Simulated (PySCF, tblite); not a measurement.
# CH5BNO+: diradical character, part 3 of 4

tblite 0.8.0 and PySCF 2.14.0. Atoms count from 0.

## 10. Diradical character: BP86/ANO-RCC-VDZP, X2C, geometry of multiplicity 3

The job: settings as JSON, then the geometry in Å.

```
{"job": {"kind": "bs", "xc": "BP86", "basis": "ANO-RCC-VDZP", "rks": true, "grid": 1, "x2c": true}, "charge": 1, "high_spin_multiplicity": 3}
N      0.689556    -0.027569     0.014560
O     -0.464329     0.310434    -0.249397
C     -1.626161    -0.304300     0.445681
B      2.031785     0.335854    -0.412679
H     -1.608246    -1.377161     0.214229
H     -1.509942    -0.092009     1.516317
H     -2.482958     0.210621     0.001763
H      2.055169     1.194068    -1.261776
H      2.942148    -0.237851     0.108243
```

Level: BP86/ANO-RCC-VDZP high-spin, broken-symmetry and restricted single points, scalar X2C, gas phase.

The log of the run:

```text
high-spin state, multiplicity 3
final grid: 33024 points
cycle   1  E = -195.6017468102  dE =  6.616e-01  |g| = 3.637e-01  |ddm| = 2.935e+00
cycle   2  E = -195.0790135720  dE =  5.227e-01  |g| = 1.046e+00  |ddm| = 1.500e+00
cycle   3  E = -195.6725733763  dE = -5.936e-01  |g| = 6.576e-02  |ddm| = 1.167e+00
cycle   4  E = -195.6709202123  dE =  1.653e-03  |g| = 9.146e-02  |ddm| = 1.491e-01
cycle   5  E = -195.6744921703  dE = -3.572e-03  |g| = 2.458e-02  |ddm| = 1.048e-01
cycle   6  E = -195.6747556537  dE = -2.635e-04  |g| = 3.585e-03  |ddm| = 2.352e-02
cycle   7  E = -195.6747615307  dE = -5.877e-06  |g| = 2.328e-03  |ddm| = 7.635e-03
cycle   8  E = -195.6747648892  dE = -3.358e-06  |g| = 4.944e-04  |ddm| = 2.989e-03
cycle   9  E = -195.6747649888  dE = -9.962e-08  |g| = 6.913e-05  |ddm| = 5.969e-04
cycle  10  E = -195.6747649923  dE = -3.509e-09  |g| = 3.418e-05  |ddm| = 1.589e-04
converged SCF energy = -195.6747649923

broken-symmetry state, M_S = 0, start: spins of the second site flipped
final grid: 33024 points
cycle   1  E = -195.6658609791  dE = -1.978e-03  |g| = 2.036e-02  |ddm| = 9.830e-02
cycle   2  E = -195.6645301130  dE =  1.331e-03  |g| = 6.170e-02  |ddm| = 6.934e-02
cycle   3  E = -195.6660778854  dE = -1.548e-03  |g| = 2.596e-03  |ddm| = 4.847e-02
cycle   4  E = -195.6660782686  dE = -3.832e-07  |g| = 3.252e-03  |ddm| = 9.330e-03
cycle   5  E = -195.6660845065  dE = -6.238e-06  |g| = 1.601e-03  |ddm| = 5.829e-03
cycle   6  E = -195.6660861119  dE = -1.605e-06  |g| = 2.931e-04  |ddm| = 3.138e-03
cycle   7  E = -195.6660863843  dE = -2.724e-07  |g| = 1.687e-04  |ddm| = 2.570e-03
cycle   8  E = -195.6660866143  dE = -2.301e-07  |g| = 1.375e-04  |ddm| = 2.717e-03
cycle   9  E = -195.6660869763  dE = -3.619e-07  |g| = 1.074e-04  |ddm| = 5.398e-03
cycle  10  E = -195.6660873243  dE = -3.480e-07  |g| = 6.373e-05  |ddm| = 9.286e-03
cycle  11  E = -195.6660873693  dE = -4.497e-08  |g| = 2.216e-05  |ddm| = 3.903e-03
cycle  12  E = -195.6660873708  dE = -1.511e-09  |g| = 7.165e-06  |ddm| = 6.745e-04
converged SCF energy = -195.6660873708

<S^2> high spin = 2.0036, broken symmetry = 1.0033
E(HS) - E(BS) = -1904.52 cm-1
J_noodleman = 1904.52 cm-1
J_unprojected = 952.26 cm-1
J_yamaguchi = 1903.79 cm-1

restricted closed-shell singlet
final grid: 33024 points
cycle   1  E = -195.4617192361  dE =  1.606e-01  |g| = 8.551e-01  |ddm| = 3.178e+00
cycle   2  E = -194.1736743870  dE =  1.288e+00  |g| = 2.555e+00  |ddm| = 3.465e+00
cycle   3  E = -195.5947741211  dE = -1.421e+00  |g| = 4.331e-01  |ddm| = 1.717e+00
cycle   4  E = -195.5917468358  dE =  3.027e-03  |g| = 3.128e-01  |ddm| = 3.225e+00
cycle   5  E = -195.6125161745  dE = -2.077e-02  |g| = 3.130e-01  |ddm| = 3.192e+00
cycle   6  E = -195.6095017101  dE =  3.014e-03  |g| = 2.394e-01  |ddm| = 3.217e+00
cycle   7  E = -195.6163822083  dE = -6.880e-03  |g| = 2.921e-01  |ddm| = 3.217e+00
cycle   8  E = -195.6232545891  dE = -6.872e-03  |g| = 2.305e-01  |ddm| = 8.303e-02
cycle   9  E = -195.6061271325  dE =  1.713e-02  |g| = 2.569e-01  |ddm| = 3.204e+00
cycle  10  E = -195.5990867062  dE =  7.040e-03  |g| = 3.110e-01  |ddm| = 6.821e-02
cycle  11  E = -195.5950760558  dE =  4.011e-03  |g| = 3.376e-01  |ddm| = 2.816e-02
cycle  12  E = -195.6009081382  dE = -5.832e-03  |g| = 3.954e-01  |ddm| = 3.224e+00
cycle  13  E = -195.6014629070  dE = -5.548e-04  |g| = 3.912e-01  |ddm| = 6.895e-03
cycle  14  E = -195.6090742112  dE = -7.611e-03  |g| = 3.442e-01  |ddm| = 5.485e-02
cycle  15  E = -195.5955743907  dE =  1.350e-02  |g| = 3.330e-01  |ddm| = 3.214e+00
cycle  16  E = -195.5996859013  dE = -4.112e-03  |g| = 3.055e-01  |ddm| = 3.081e-02
cycle  17  E = -195.6027295032  dE = -3.044e-03  |g| = 2.858e-01  |ddm| = 2.668e-02
cycle  18  E = -195.6056818981  dE = -2.952e-03  |g| = 2.609e-01  |ddm| = 2.309e-01
cycle  19  E = -195.6054765628  dE =  2.053e-04  |g| = 2.639e-01  |ddm| = 5.426e-01
cycle  20  E = -195.6249654819  dE = -1.949e-02  |g| = 2.085e-01  |ddm| = 3.163e+00
cycle  21  E = -195.6193753738  dE =  5.590e-03  |g| = 2.618e-01  |ddm| = 2.696e-01
cycle  22  E = -195.6229180529  dE = -3.543e-03  |g| = 2.314e-01  |ddm| = 1.299e-01
cycle  23  E = -195.6017610906  dE =  2.116e-02  |g| = 3.920e-01  |ddm| = 1.539e-01
cycle  24  E = -195.5815005144  dE =  2.026e-02  |g| = 3.967e-01  |ddm| = 3.216e+00
cycle  25  E = -195.5763645949  dE =  5.136e-03  |g| = 4.200e-01  |ddm| = 3.001e-02
cycle  26  E = -195.5784645102  dE = -2.100e-03  |g| = 4.081e-01  |ddm| = 1.366e-02
cycle  27  E = -195.5813621622  dE = -2.898e-03  |g| = 3.955e-01  |ddm| = 1.849e-02
cycle  28  E = -195.5803587620  dE =  1.003e-03  |g| = 3.998e-01  |ddm| = 1.925e-02
cycle  29  E = -195.6013870340  dE = -2.103e-02  |g| = 2.905e-01  |ddm| = 3.417e-01
cycle  30  E = -195.5973380104  dE =  4.049e-03  |g| = 3.162e-01  |ddm| = 5.042e-01
cycle  31  E = -195.5991923522  dE = -1.854e-03  |g| = 4.105e-01  |ddm| = 3.211e+00
cycle  32  E = -195.5995098669  dE = -3.175e-04  |g| = 4.086e-01  |ddm| = 1.671e-03
cycle  33  E = -195.6104476819  dE = -1.094e-02  |g| = 3.382e-01  |ddm| = 8.435e-02
cycle  34  E = -195.5839913398  dE =  2.646e-02  |g| = 3.753e-01  |ddm| = 3.204e+00
cycle  35  E = -195.5947894941  dE = -1.080e-02  |g| = 3.268e-01  |ddm| = 1.231e-01
SCF not converged, last energy = -195.5947894941
restart with level shift 0.3
final grid: 33024 points
cycle   1  E = -195.6152373325  dE =  7.069e-03  |g| = 3.288e-01  |ddm| = 3.626e-01
cycle   2  E = -195.5778086329  dE =  3.743e-02  |g| = 5.716e-01  |ddm| = 5.466e-01
cycle   3  E = -195.6264058223  dE = -4.860e-02  |g| = 1.949e-01  |ddm| = 2.198e-01
cycle   4  E = -195.6331144569  dE = -6.709e-03  |g| = 6.455e-02  |ddm| = 9.299e-02
cycle   5  E = -195.6339460543  dE = -8.316e-04  |g| = 2.564e-02  |ddm| = 3.548e-02
cycle   6  E = -195.6341059048  dE = -1.599e-04  |g| = 1.018e-02  |ddm| = 1.752e-02
cycle   7  E = -195.6341336273  dE = -2.772e-05  |g| = 4.865e-03  |ddm| = 7.919e-03
cycle   8  E = -195.6341403415  dE = -6.714e-06  |g| = 2.814e-03  |ddm| = 4.477e-03
cycle   9  E = -195.6341430558  dE = -2.714e-06  |g| = 1.716e-03  |ddm| = 3.275e-03
cycle  10  E = -195.6341446093  dE = -1.554e-06  |g| = 1.074e-03  |ddm| = 2.907e-03
...
cycle  60  E = -195.6371808207  dE = -3.887e-07  |g| = 4.300e-04  |ddm| = 1.519e-03
cycle  61  E = -195.6371809960  dE = -1.753e-07  |g| = 5.180e-04  |ddm| = 1.319e-03
cycle  62  E = -195.6371813297  dE = -3.337e-07  |g| = 3.888e-04  |ddm| = 1.443e-03
cycle  63  E = -195.6371813842  dE = -5.447e-08  |g| = 8.118e-04  |ddm| = 9.634e-04
cycle  64  E = -195.6371815214  dE = -1.373e-07  |g| = 8.556e-04  |ddm| = 8.106e-04
cycle  65  E = -195.6371817569  dE = -2.355e-07  |g| = 7.037e-04  |ddm| = 9.725e-04
cycle  66  E = -195.6371819615  dE = -2.046e-07  |g| = 6.225e-04  |ddm| = 9.796e-04
cycle  67  E = -195.6371820521  dE = -9.053e-08  |g| = 7.646e-04  |ddm| = 7.625e-04
cycle  68  E = -195.6371818713  dE =  1.808e-07  |g| = 1.266e-03  |ddm| = 5.514e-04
cycle  69  E = -195.6371814066  dE =  4.647e-07  |g| = 1.847e-03  |ddm| = 7.320e-04
cycle  70  E = -195.6371814673  dE = -6.076e-08  |g| = 1.718e-03  |ddm| = 1.918e-04
SCF not converged, last energy = -195.6371814673
```

Run time: 2.5 min. Hardware: 1 thread of Arm Neoverse N1, shared host; peak memory 0.43 GiB.

The closed-shell SCF did not converge, so its energy is left aside; the high-spin and broken-symmetry states did.

From this job:

```csv
quantity,value
J (Yamaguchi),1904 cm⁻¹
"low less high spin, projected",10.9 kcal/mol
```

## 11. Diradical character: CASSCF and SC-NEVPT2/def2-SVP (2,2), geometry of multiplicity 1

The job: settings as JSON, then the geometry in Å.

```
{"job": {"kind": "cas", "basis": "def2-SVP", "active": "magnetic"}, "charge": 1, "high_spin_multiplicity": 3}
N      0.626065     0.092387    -0.201255
O     -0.450776    -0.321736    -0.544731
C     -1.566952    -0.296325     0.426720
B      1.927880     0.384968    -0.378117
H     -1.869487    -1.347354     0.524393
H     -1.203580     0.149899     1.359770
H     -2.349203     0.292416    -0.070296
H      2.191807     1.518722    -0.713767
H      2.721267    -0.460891    -0.025777
```

Method: CASSCF and SC-NEVPT2/def2-SVP spin states, gas phase.

The log of the run:

```text
start orbitals: natural orbitals of the high-spin HF determinant (converged)
active space: 2 electrons in 2 orbitals, 14 closed; orbitals optimised for multiplicities 3 1
macro   0  E = -194.1985446108  dE =  0.000e+00  |g| = 1.535e-01
macro   1  E = -194.2008035424  dE = -2.259e-03  |g| = 6.233e-02
macro   2  E = -194.2013045434  dE = -5.010e-04  |g| = 3.608e-02
macro   3  E = -194.2013863718  dE = -8.183e-05  |g| = 8.749e-03
macro   4  E = -194.2013978130  dE = -1.144e-05  |g| = 2.657e-03
macro   5  E = -194.2013990661  dE = -1.253e-06  |g| = 1.125e-03
macro   6  E = -194.2013993347  dE = -2.686e-07  |g| = 4.972e-04
macro   7  E = -194.2013994014  dE = -6.665e-08  |g| = 2.422e-04
CASSCF converged, mean energy = -194.2013994014
2S+1 = 3  root 0  E(CAS) = -194.18315059  E(NEVPT2) = -194.71608865  occupations 1.000 1.000
2S+1 = 1  root 0  E(CAS) = -194.21964821  E(NEVPT2) = -194.77252047  occupations 1.977 0.023
2S+1 = 1  root 1  E(CAS) = -194.13591793  E(NEVPT2) = -194.67355299  occupations 1.000 1.000
2S+1 = 1  root 2  E(CAS) = -193.99763049  E(NEVPT2) = -194.53553161  occupations 1.977 0.023
D(spin-spin) = 1.0405 cm-1, E/D = 0.021
D(spin-orbit) = -0.1185 cm-1, D(total) = 0.9224 cm-1, E/D = 0.024
```

Run time: 2.6 s. Hardware: 1 thread of Arm Neoverse N1, shared host; peak memory 0.43 GiB.

From this job:

```csv
quantity,value
low less high spin (NEVPT2),-35.4 kcal/mol
diradical index y0,0.02
zero-field D,0.922 cm⁻¹
```

## 12. Diradical character: HF/def2-SVP, geometry of multiplicity 1

Settings changed since step 11:

```diff
@@ -1,2 +1,2 @@
-{"job": {"kind": "cas", "basis": "def2-SVP", "active": "magnetic"}, "charge": 1, "high_spin_multiplicity": 3}
+{"job": {"kind": "bs", "xc": "HF", "basis": "def2-SVP", "rks": true, "grid": 1}, "charge": 1, "high_spin_multiplicity": 3}
 N      0.626065     0.092387    -0.201255
```

Level: HF/def2-SVP high-spin, broken-symmetry and restricted single points, gas phase.

The log of the run:

```text
high-spin state, multiplicity 3
final grid: 71480 points
cycle   1  E = -194.0238948234  dE =  1.113e+00  |g| = 4.963e-01  |ddm| = 2.134e+00
cycle   2  E = -194.1667197684  dE = -1.428e-01  |g| = 2.074e-01  |ddm| = 7.897e-01
cycle   3  E = -194.1907409816  dE = -2.402e-02  |g| = 6.722e-02  |ddm| = 1.969e-01
cycle   4  E = -194.1963443577  dE = -5.603e-03  |g| = 3.029e-02  |ddm| = 1.219e-01
cycle   5  E = -194.1976697579  dE = -1.325e-03  |g| = 1.836e-02  |ddm| = 4.791e-02
cycle   6  E = -194.1981429243  dE = -4.732e-04  |g| = 6.570e-03  |ddm| = 3.356e-02
cycle   7  E = -194.1982259067  dE = -8.298e-05  |g| = 3.348e-03  |ddm| = 1.361e-02
cycle   8  E = -194.1982456663  dE = -1.976e-05  |g| = 1.443e-03  |ddm| = 6.734e-03
cycle   9  E = -194.1982502950  dE = -4.629e-06  |g| = 5.433e-04  |ddm| = 3.745e-03
cycle  10  E = -194.1982510109  dE = -7.159e-07  |g| = 2.324e-04  |ddm| = 1.428e-03
cycle  11  E = -194.1982511598  dE = -1.489e-07  |g| = 9.010e-05  |ddm| = 6.793e-04
cycle  12  E = -194.1982511821  dE = -2.227e-08  |g| = 4.000e-05  |ddm| = 2.432e-04
cycle  13  E = -194.1982511868  dE = -4.766e-09  |g| = 1.637e-05  |ddm| = 1.203e-04
converged SCF energy = -194.1982511868

broken-symmetry state, M_S = 0, start: spins of the second site flipped
final grid: 33024 points
cycle   1  E = -194.1704792594  dE = -1.044e-02  |g| = 3.989e-02  |ddm| = 1.080e-01
cycle   2  E = -194.1716681164  dE = -1.189e-03  |g| = 1.643e-02  |ddm| = 4.114e-02
cycle   3  E = -194.1720168343  dE = -3.487e-04  |g| = 8.708e-03  |ddm| = 2.838e-02
cycle   4  E = -194.1720871357  dE = -7.030e-05  |g| = 4.303e-03  |ddm| = 1.067e-02
cycle   5  E = -194.1721291882  dE = -4.205e-05  |g| = 1.658e-03  |ddm| = 1.238e-02
cycle   6  E = -194.1721351950  dE = -6.007e-06  |g| = 1.200e-03  |ddm| = 3.345e-03
cycle   7  E = -194.1721413351  dE = -6.140e-06  |g| = 1.273e-03  |ddm| = 3.281e-03
cycle   8  E = -194.1721304432  dE =  1.089e-05  |g| = 9.788e-04  |ddm| = 6.398e-03
cycle   9  E = -194.1721202544  dE =  1.019e-05  |g| = 4.981e-04  |ddm| = 1.084e-02
cycle  10  E = -194.1721193707  dE =  8.837e-07  |g| = 3.186e-04  |ddm| = 3.690e-03
cycle  11  E = -194.1721195688  dE = -1.982e-07  |g| = 1.731e-04  |ddm| = 1.692e-03
cycle  12  E = -194.1721197100  dE = -1.412e-07  |g| = 8.102e-05  |ddm| = 8.828e-04
cycle  13  E = -194.1721197373  dE = -2.727e-08  |g| = 4.208e-05  |ddm| = 3.419e-04
cycle  14  E = -194.1721197428  dE = -5.553e-09  |g| = 2.622e-05  |ddm| = 1.452e-04
converged SCF energy = -194.1721197428

<S^2> high spin = 2.0272, broken symmetry = 1.0185
E(HS) - E(BS) = -5735.19 cm-1
J_noodleman = 5735.19 cm-1
J_unprojected = 2867.59 cm-1
J_yamaguchi = 5685.48 cm-1

restricted closed-shell singlet
final grid: 33024 points
cycle   1  E = -194.2171247297  dE = -8.083e-03  |g| = 5.827e-02  |ddm| = 1.720e-01
cycle   2  E = -194.2183579947  dE = -1.233e-03  |g| = 4.567e-02  |ddm| = 7.160e-02
cycle   3  E = -194.2187946747  dE = -4.367e-04  |g| = 1.260e-02  |ddm| = 3.022e-02
cycle   4  E = -194.2189705597  dE = -1.759e-04  |g| = 3.894e-03  |ddm| = 2.867e-02
cycle   5  E = -194.2189814047  dE = -1.084e-05  |g| = 1.281e-03  |ddm| = 7.279e-03
cycle   6  E = -194.2189822494  dE = -8.448e-07  |g| = 3.548e-04  |ddm| = 2.110e-03
cycle   7  E = -194.2189823255  dE = -7.610e-08  |g| = 1.643e-04  |ddm| = 5.773e-04
cycle   8  E = -194.2189823457  dE = -2.021e-08  |g| = 4.465e-05  |ddm| = 3.754e-04
cycle   9  E = -194.2189823476  dE = -1.876e-09  |g| = 1.406e-05  |ddm| = 1.151e-04
converged SCF energy = -194.2189823476
```

Run time: 1.6 s. Hardware: 1 thread of Arm Neoverse N1, shared host; peak memory 0.43 GiB.

J and the spin gap of this run are not to be taken as properties: a closed-shell solution lies below the broken-symmetry one.

From this job:

```csv
quantity,value
closed shell less high spin,-13.0 kcal/mol
```

## 13. Diradical character: CAM-B3LYP/def2-SVP, geometry of multiplicity 1

Settings changed since step 12:

```diff
@@ -1,2 +1,2 @@
-{"job": {"kind": "bs", "xc": "HF", "basis": "def2-SVP", "rks": true, "grid": 1}, "charge": 1, "high_spin_multiplicity": 3}
+{"job": {"kind": "bs", "xc": "CAM-B3LYP", "basis": "def2-SVP", "rks": true, "grid": 1}, "charge": 1, "high_spin_multiplicity": 3}
 N      0.626065     0.092387    -0.201255
```

With the program's defaults for keys left out, this is: CAM-B3LYP/def2-SVP high-spin, broken-symmetry and restricted single points, gas phase.

The log of the run:

```text
high-spin state, multiplicity 3
final grid: 33024 points
cycle   1  E = -195.2187207651  dE = -2.199e-02  |g| = 7.811e-02  |ddm| = 3.012e-01
cycle   2  E = -195.2196355384  dE = -9.148e-04  |g| = 8.056e-02  |ddm| = 1.188e-01
cycle   3  E = -195.2221988313  dE = -2.563e-03  |g| = 2.463e-02  |ddm| = 5.854e-02
cycle   4  E = -195.2225050109  dE = -3.062e-04  |g| = 8.344e-03  |ddm| = 2.164e-02
cycle   5  E = -195.2225976635  dE = -9.265e-05  |g| = 2.086e-03  |ddm| = 1.799e-02
cycle   6  E = -195.2226048874  dE = -7.224e-06  |g| = 8.189e-04  |ddm| = 4.674e-03
cycle   7  E = -195.2226063322  dE = -1.445e-06  |g| = 3.394e-04  |ddm| = 2.208e-03
cycle   8  E = -195.2226065218  dE = -1.896e-07  |g| = 1.725e-04  |ddm| = 6.489e-04
cycle   9  E = -195.2226065873  dE = -6.544e-08  |g| = 3.031e-05  |ddm| = 5.029e-04
cycle  10  E = -195.2226065897  dE = -2.435e-09  |g| = 7.922e-06  |ddm| = 9.689e-05
converged SCF energy = -195.2226065897

broken-symmetry state, M_S = 0, start: spins of the second site flipped
final grid: 33024 points
cycle   1  E = -195.2091736990  dE = -3.097e-03  |g| = 1.614e-02  |ddm| = 7.284e-02
cycle   2  E = -195.2094210725  dE = -2.474e-04  |g| = 1.258e-02  |ddm| = 2.913e-02
cycle   3  E = -195.2095504442  dE = -1.294e-04  |g| = 8.538e-03  |ddm| = 1.778e-02
cycle   4  E = -195.2098134219  dE = -2.630e-04  |g| = 6.258e-03  |ddm| = 3.010e-02
cycle   5  E = -195.2096930645  dE =  1.204e-04  |g| = 5.399e-03  |ddm| = 1.349e-02
cycle   6  E = -195.2094507044  dE =  2.424e-04  |g| = 2.207e-03  |ddm| = 4.746e-02
cycle   7  E = -195.2094343711  dE =  1.633e-05  |g| = 4.630e-04  |ddm| = 1.779e-02
cycle   8  E = -195.2094346041  dE = -2.331e-07  |g| = 2.416e-04  |ddm| = 1.318e-03
cycle   9  E = -195.2094347109  dE = -1.068e-07  |g| = 8.974e-05  |ddm| = 6.347e-04
cycle  10  E = -195.2094347351  dE = -2.420e-08  |g| = 3.932e-05  |ddm| = 3.189e-04
cycle  11  E = -195.2094347406  dE = -5.492e-09  |g| = 1.754e-05  |ddm| = 1.637e-04
converged SCF energy = -195.2094347406

<S^2> high spin = 2.0078, broken symmetry = 1.0056
E(HS) - E(BS) = -2890.89 cm-1
J_noodleman = 2890.89 cm-1
J_unprojected = 1445.44 cm-1
J_yamaguchi = 2884.37 cm-1

restricted closed-shell singlet
final grid: 33024 points
cycle   1  E = -195.2832407592  dE = -4.127e-03  |g| = 4.840e-02  |ddm| = 1.472e-01
cycle   2  E = -195.2831297967  dE =  1.110e-04  |g| = 7.033e-02  |ddm| = 7.310e-02
cycle   3  E = -195.2840008316  dE = -8.710e-04  |g| = 8.222e-03  |ddm| = 4.046e-02
cycle   4  E = -195.2840309408  dE = -3.011e-05  |g| = 4.424e-03  |ddm| = 1.159e-02
cycle   5  E = -195.2840412165  dE = -1.028e-05  |g| = 1.157e-03  |ddm| = 7.454e-03
cycle   6  E = -195.2840417230  dE = -5.065e-07  |g| = 5.940e-04  |ddm| = 1.825e-03
cycle   7  E = -195.2840418229  dE = -9.986e-08  |g| = 1.544e-04  |ddm| = 5.904e-04
cycle   8  E = -195.2840418309  dE = -8.029e-09  |g| = 4.063e-05  |ddm| = 2.223e-04
converged SCF energy = -195.2840418309
```

Wall time 9.2 s (1 thread of Arm Neoverse N1, shared host); peak memory 0.43 GiB.

J and the spin gap of this run are not to be taken as properties: a closed-shell solution lies below the broken-symmetry one.

Key values:

```csv
quantity,value
closed shell less high spin,-38.6 kcal/mol
```

## 14. Diradical character: BP86/def2-SVP, geometry of multiplicity 1

Settings changed since step 13:

```diff
@@ -1,2 +1,2 @@
-{"job": {"kind": "bs", "xc": "CAM-B3LYP", "basis": "def2-SVP", "rks": true, "grid": 1}, "charge": 1, "high_spin_multiplicity": 3}
+{"job": {"kind": "bs", "xc": "BP86", "basis": "def2-SVP", "rks": true, "grid": 1}, "charge": 1, "high_spin_multiplicity": 3}
 N      0.626065     0.092387    -0.201255
```

Method: BP86/def2-SVP high-spin, broken-symmetry and restricted single points, gas phase.

The log of the run:

```text
high-spin state, multiplicity 3
final grid: 33024 points
cycle   1  E = -195.2928911450  dE = -2.281e-02  |g| = 2.240e-01  |ddm| = 4.845e-01
cycle   2  E = -195.1966979277  dE =  9.619e-02  |g| = 5.427e-01  |ddm| = 5.070e-01
cycle   3  E = -195.3129983600  dE = -1.163e-01  |g| = 3.888e-02  |ddm| = 3.503e-01
cycle   4  E = -195.3136410759  dE = -6.427e-04  |g| = 1.326e-02  |ddm| = 4.595e-02
cycle   5  E = -195.3137188117  dE = -7.774e-05  |g| = 7.587e-03  |ddm| = 2.118e-02
cycle   6  E = -195.3137495014  dE = -3.069e-05  |g| = 2.257e-03  |ddm| = 7.396e-03
cycle   7  E = -195.3137517526  dE = -2.251e-06  |g| = 5.987e-04  |ddm| = 2.151e-03
cycle   8  E = -195.3137519716  dE = -2.190e-07  |g| = 1.029e-04  |ddm| = 6.419e-04
cycle   9  E = -195.3137519782  dE = -6.596e-09  |g| = 1.778e-05  |ddm| = 1.371e-04
converged SCF energy = -195.3137519782

broken-symmetry state, M_S = 0, start: spins of the second site flipped
final grid: 33024 points
cycle   1  E = -195.3832087083  dE = -8.127e-02  |g| = 1.023e-01  |ddm| = 1.148e+00
cycle   2  E = -195.3779161920  dE =  5.293e-03  |g| = 1.505e-01  |ddm| = 1.988e-01
cycle   3  E = -195.3872887148  dE = -9.373e-03  |g| = 7.387e-02  |ddm| = 1.475e-01
cycle   4  E = -195.3895924515  dE = -2.304e-03  |g| = 1.796e-02  |ddm| = 5.816e-02
cycle   5  E = -195.3896717928  dE = -7.934e-05  |g| = 1.184e-02  |ddm| = 2.063e-02
cycle   6  E = -195.3897325539  dE = -6.076e-05  |g| = 6.232e-03  |ddm| = 1.450e-02
cycle   7  E = -195.3897537004  dE = -2.115e-05  |g| = 1.092e-03  |ddm| = 6.113e-03
cycle   8  E = -195.3897545456  dE = -8.452e-07  |g| = 3.554e-04  |ddm| = 1.666e-03
cycle   9  E = -195.3897546185  dE = -7.285e-08  |g| = 1.179e-04  |ddm| = 7.069e-04
cycle  10  E = -195.3897546820  dE = -6.351e-08  |g| = 3.266e-05  |ddm| = 2.572e-04
cycle  11  E = -195.3897546357  dE =  4.627e-08  |g| = 1.013e-05  |ddm| = 8.909e-05
cycle  12  E = -195.3897546836  dE = -4.793e-08  |g| = 5.636e-06  |ddm| = 3.499e-05
cycle  13  E = -195.3897546837  dE = -1.637e-11  |g| = 4.071e-06  |ddm| = 1.035e-05
converged SCF energy = -195.3897546837

<S^2> high spin = 2.0041, broken symmetry = 0.0000
E(HS) - E(BS) = 16680.67 cm-1
J_noodleman = -16680.67 cm-1
J_unprojected = -8340.33 cm-1
J_yamaguchi = -8323.27 cm-1

restricted closed-shell singlet
final grid: 33024 points
cycle   1  E = -195.3877686478  dE = -3.478e-03  |g| = 7.673e-02  |ddm| = 2.350e-01
cycle   2  E = -195.3766269302  dE =  1.114e-02  |g| = 2.002e-01  |ddm| = 2.537e-01
cycle   3  E = -195.3891083051  dE = -1.248e-02  |g| = 5.338e-02  |ddm| = 1.997e-01
cycle   4  E = -195.3897039786  dE = -5.957e-04  |g| = 1.511e-02  |ddm| = 4.477e-02
cycle   5  E = -195.3897434668  dE = -3.949e-05  |g| = 7.084e-03  |ddm| = 1.471e-02
cycle   6  E = -195.3897544420  dE = -1.098e-05  |g| = 7.973e-04  |ddm| = 5.598e-03
cycle   7  E = -195.3897546769  dE = -2.349e-07  |g| = 1.459e-04  |ddm| = 1.001e-03
cycle   8  E = -195.3897546356  dE =  4.127e-08  |g| = 2.492e-05  |ddm| = 1.856e-04
cycle   9  E = -195.3897546837  dE = -4.802e-08  |g| = 4.562e-06  |ddm| = 3.685e-05
cycle  10  E = -195.3897546837  dE = -8.129e-12  |g| = 8.065e-07  |ddm| = 6.575e-06
converged SCF energy = -195.3897546837
```

Wall time 12 s (1 thread of Arm Neoverse N1, shared host); peak memory 0.43 GiB.

The broken-symmetry state collapsed to a closed shell, so its J has no meaning.

From this job:

```
                   quantity           value
closed shell less high spin  -47.7 kcal/mol
```

(Part 3 of 4 ends here.)
